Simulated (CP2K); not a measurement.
# GFN2-xTB run of CuNH3Cl (SMILES [NH3]->[Cu][Cl])

Aim: the energy difference between two shapes of CuNH3Cl at GFN2-xTB, from 2 runs. 

Program for the calculation: CP2K 2026.2.

5 further runs of the same task are left out: 2 that didn't finish, 3 set aside as unsound or not needed.

## (1) The molecule

CuNH3Cl has 6 atoms, charge 0, and is taken as a singlet. As SMILES, `[NH3]->[Cu][Cl]`. The shape comes from GFN2-xTB, which is rough for such elements, and wasn't checked as a minimum.

Bond lengths: Cu1–N2 1.911 Å, Cu1–Cl6 2.046 Å, N2–H3 1.016 Å, N2–H4 1.016 Å, N2–H5 1.016 Å. Angles: N2–Cu1–Cl6 179.3°, Cu1–N2–H3 109.6°, Cu1–N2–H4 109.1°, Cu1–N2–H5 109.5°, H3–N2–H4 109.5°, H3–N2–H5 109.6°, H4–N2–H5 109.6°.

## (2) Energy and forces at GFN2-xTB

run.inp

```
&GLOBAL
   PROJECT run
   RUN_TYPE ENERGY_FORCE
   PRINT_LEVEL MEDIUM
&END GLOBAL
&FORCE_EVAL
   METHOD QUICKSTEP
   &DFT
      &QS
         METHOD XTB
         EPS_DEFAULT 1.0E-10
         &XTB
            GFN_TYPE TBLITE
            &TBLITE
               METHOD GFN2
            &END TBLITE
            CHECK_ATOMIC_CHARGES F
         &END XTB
      &END QS
      &POISSON
         PERIODIC NONE
         POISSON_SOLVER ANALYTIC
      &END POISSON
      &SCF
         SCF_GUESS ATOMIC
         EPS_SCF 1.0E-06
         MAX_SCF 150
         ADDED_MOS 4
         &DIAGONALIZATION
            ALGORITHM STANDARD
         &END DIAGONALIZATION
         &MIXING
            METHOD DIRECT_P_MIXING
            ALPHA 0.4
         &END MIXING
         &SMEAR ON
            METHOD FERMI_DIRAC
            ELECTRONIC_TEMPERATURE [K] 300
         &END SMEAR
      &END SCF
      &PRINT
         &MOMENTS
            PERIODIC F
            REFERENCE COM
            MAX_MOMENT 1
         &END MOMENTS
         &MO ON
            ENERGIES T
            OCCUPATION_NUMBERS T
            NDIGITS 6
            &EACH
               QS_SCF 0
            &END EACH
            ADD_LAST NUMERIC
         &END MO
         &HIRSHFELD OFF
         &END HIRSHFELD
      &END PRINT
   &END DFT
   &SUBSYS
      &CELL
         ABC 11.5 11.7 14.3
         PERIODIC NONE
      &END CELL
      &COORD
         UNIT bohr
         Cu    -0.0249822     0.0142863    -2.0821002
         N      0.0029669    -0.0023055     1.5296577
         H     -0.7773199     1.6228968     2.1879627
         H      1.8176331    -0.1364382     2.1424959
         H     -1.0051264    -1.5052991     2.1710119
         Cl    -0.0131903     0.0068408    -5.9490279
      &END COORD
      &TOPOLOGY
         &CENTER_COORDINATES
         &END CENTER_COORDINATES
      &END TOPOLOGY
   &END SUBSYS
   &PRINT
      &FORCES ON
      &END FORCES
   &END PRINT
&END FORCE_EVAL
```

Launch:

```bash
$ OMP_NUM_THREADS=1 cp2k.psmp -i run.inp -o run.out
```

Output:

```text
CP2K| version string:                                       CP2K version 2026.2
[...]
 GLOBAL| Method name                                                        CP2K
[...]
 GLOBAL| Run type                                                   ENERGY_FORCE
[...]
                             - Atoms:                                          6
[...]
                             - Spherical basis functions:                     25
[...]
 Number of electrons:                                                         26
[...]
  *** SCF run converged in    13 steps ***
[...]
  Fermi energy:                                                -0.12569520417587
[...]
 TB_DIPOLE| Moment [Debye]          0.02519349      -0.01252472       8.99101997
 TB_DIPOLE| Derivative [a.u.]       0.00000000       0.00000000       0.00000000
[...]
 ENERGY| Total FORCE_EVAL ( QS ) energy [hartree]            -12.924121854823312
 FORCES| Atomic forces [hartree/bohr]
 FORCES|   Atom     x               y               z               |f|
 FORCES|      1  1.34737566E-04 -1.15209399E-04 -2.56665172E-03   2.57276670E-03
 FORCES|      2  9.53422184E-05 -1.54362483E-04 -1.73215346E-03   1.74162956E-03
 FORCES|      3 -6.20440945E-04  1.17440584E-03  1.04009660E-03   1.68700237E-03
 FORCES|      4  1.03542626E-03 -1.44799742E-04  1.07783975E-03   1.50160349E-03
 FORCES|      5 -5.35447702E-04 -8.29103202E-04  9.72786587E-04   1.38579584E-03
 FORCES|      6 -1.09617398E-04  6.90689828E-05  1.20808224E-03   1.21500996E-03
 FORCES| Sum    -7.06222190E-17  6.16639986E-18 -2.81892565E-17
 FORCES| Total atomic force                                       7.62899501E-17
[...]
```

Run time: 0.26 s. Hardware: 1 thread of Arm Neoverse V1, shared host.

## (3) The distorted shape at the same level

gas.inp

```
&FORCE_EVAL
   METHOD QUICKSTEP
   &DFT
      &QS
         METHOD XTB
         EPS_DEFAULT 1.0E-10
         &XTB
            GFN_TYPE TBLITE
            &TBLITE
               METHOD GFN2
            &END TBLITE
            CHECK_ATOMIC_CHARGES F
         &END XTB
      &END QS
      &POISSON
         PERIODIC NONE
         POISSON_SOLVER ANALYTIC
      &END POISSON
      &SCF
         SCF_GUESS ATOMIC
         EPS_SCF 1.0E-06
         MAX_SCF 150
         ADDED_MOS 4
         &DIAGONALIZATION
            ALGORITHM STANDARD
         &END DIAGONALIZATION
         &MIXING
            METHOD DIRECT_P_MIXING
            ALPHA 0.4
         &END MIXING
         &SMEAR ON
            METHOD FERMI_DIRAC
            ELECTRONIC_TEMPERATURE [K] 300
         &END SMEAR
      &END SCF
      &PRINT
         &MOMENTS
            PERIODIC F
            REFERENCE COM
            MAX_MOMENT 1
         &END MOMENTS
         &MO ON
            ENERGIES T
            OCCUPATION_NUMBERS T
            NDIGITS 6
            &EACH
               QS_SCF 0
            &END EACH
            ADD_LAST NUMERIC
         &END MO
         &HIRSHFELD OFF
         &END HIRSHFELD
      &END PRINT
   &END DFT
   &SUBSYS
      &CELL
         ABC 11.5 11.5 14.5
         PERIODIC NONE
      &END CELL
      &COORD
         UNIT bohr
         Cu    -0.2130704     0.1284296    -1.9012894
         N     -0.0174894    -0.0348106     1.5970983
         H     -0.9747699     1.3390221     1.8320611
         H      1.7649683    -0.1146006     2.3273206
         H     -1.0903606    -1.5562065     2.3005375
         Cl     0.2011141     0.2082138    -6.0977456
      &END COORD
      &TOPOLOGY
         &CENTER_COORDINATES
         &END CENTER_COORDINATES
      &END TOPOLOGY
   &END SUBSYS
   &PRINT
      &FORCES ON
      &END FORCES
   &END PRINT
&END FORCE_EVAL

&GLOBAL
   PROJECT gas
   RUN_TYPE ENERGY_FORCE
   PRINT_LEVEL MEDIUM
&END GLOBAL
```

Launch:

```bash
$ OMP_NUM_THREADS=1 cp2k.psmp -i gas.inp -o gas.out
```

Output:

```text
CP2K| version string:                                       CP2K version 2026.2
[...]
 GLOBAL| Method name                                                        CP2K
[...]
 GLOBAL| Run type                                                   ENERGY_FORCE
[...]
                             - Atoms:                                          6
[...]
                             - Spherical basis functions:                     25
[...]
 Number of electrons:                                                         26
[...]
  *** SCF run converged in    15 steps ***
[...]
  Fermi energy:                                                -0.14252603532973
[...]
 TB_DIPOLE| Moment [Debye]         -0.46587532      -0.30812587       9.29662417
 TB_DIPOLE| Derivative [a.u.]       0.00000000       0.00000000       0.00000000
[...]
 ENERGY| Total FORCE_EVAL ( QS ) energy [hartree]            -12.896292932407047
 FORCES| Atomic forces [hartree/bohr]
 FORCES|   Atom     x               y               z               |f|
 FORCES|      1  8.87598493E-03 -4.70314141E-03 -4.58883254E-02   4.69748981E-02
 FORCES|      2  5.97397214E-02 -1.44126508E-01 -5.63236838E-03   1.56118571E-01
 FORCES|      3 -7.47743055E-02  1.31884399E-01  3.36458173E-02   1.55295629E-01
 FORCES|      4 -5.68538491E-03  5.89137839E-03  1.04868722E-04   8.18797523E-03
 FORCES|      5  1.60512551E-02  1.07277725E-02 -7.78573127E-03   2.08169524E-02
 FORCES|      6 -4.20727097E-03  3.26099830E-04  2.55557390E-02   2.59018005E-02
 FORCES| Sum     3.55618313E-17  6.02816408E-17  1.73472348E-17
 FORCES| Total atomic force                                       7.21071884E-17
[...]
```

It took 0.26 s on 1 thread of Arm Neoverse V1, shared host.

## (4) Outcome

Level: GFN2-xTB.

| quantity | value |
| --- | --- |
| first shape: total energy | -12.92412 Eh |
| first shape: dipole moment (from atomic charges alone) | 8.99 D |
| first shape: HOMO energy | -9.98 eV |
| first shape: LUMO energy | -2.52 eV |
| first shape: HOMO–LUMO gap | 7.45 eV |
| first shape: largest force on an atom | 0.132 eV/Å |
| distorted shape: total energy | -12.89629 Eh |
| distorted shape: dipole moment (from atomic charges alone) | 9.31 D |
| distorted shape: HOMO energy | -9.90 eV |
| distorted shape: LUMO energy | -2.98 eV |
| distorted shape: HOMO–LUMO gap | 6.91 eV |
| distorted shape: largest force on an atom | 8.028 eV/Å |
| energy change with the atoms displaced | 0.757 eV |

**Reading.** With the atoms displaced the energy rises by 0.76 eV (73.1 kJ/mol). The first shape isn't relaxed at this level, so the change isn't measured from a minimum. The dipole (first shape) comes from point charges on the atoms alone, without atomic dipoles, so it is partial. The dipole (distorted shape) comes from point charges on the atoms alone, without atomic dipoles, so it is partial.
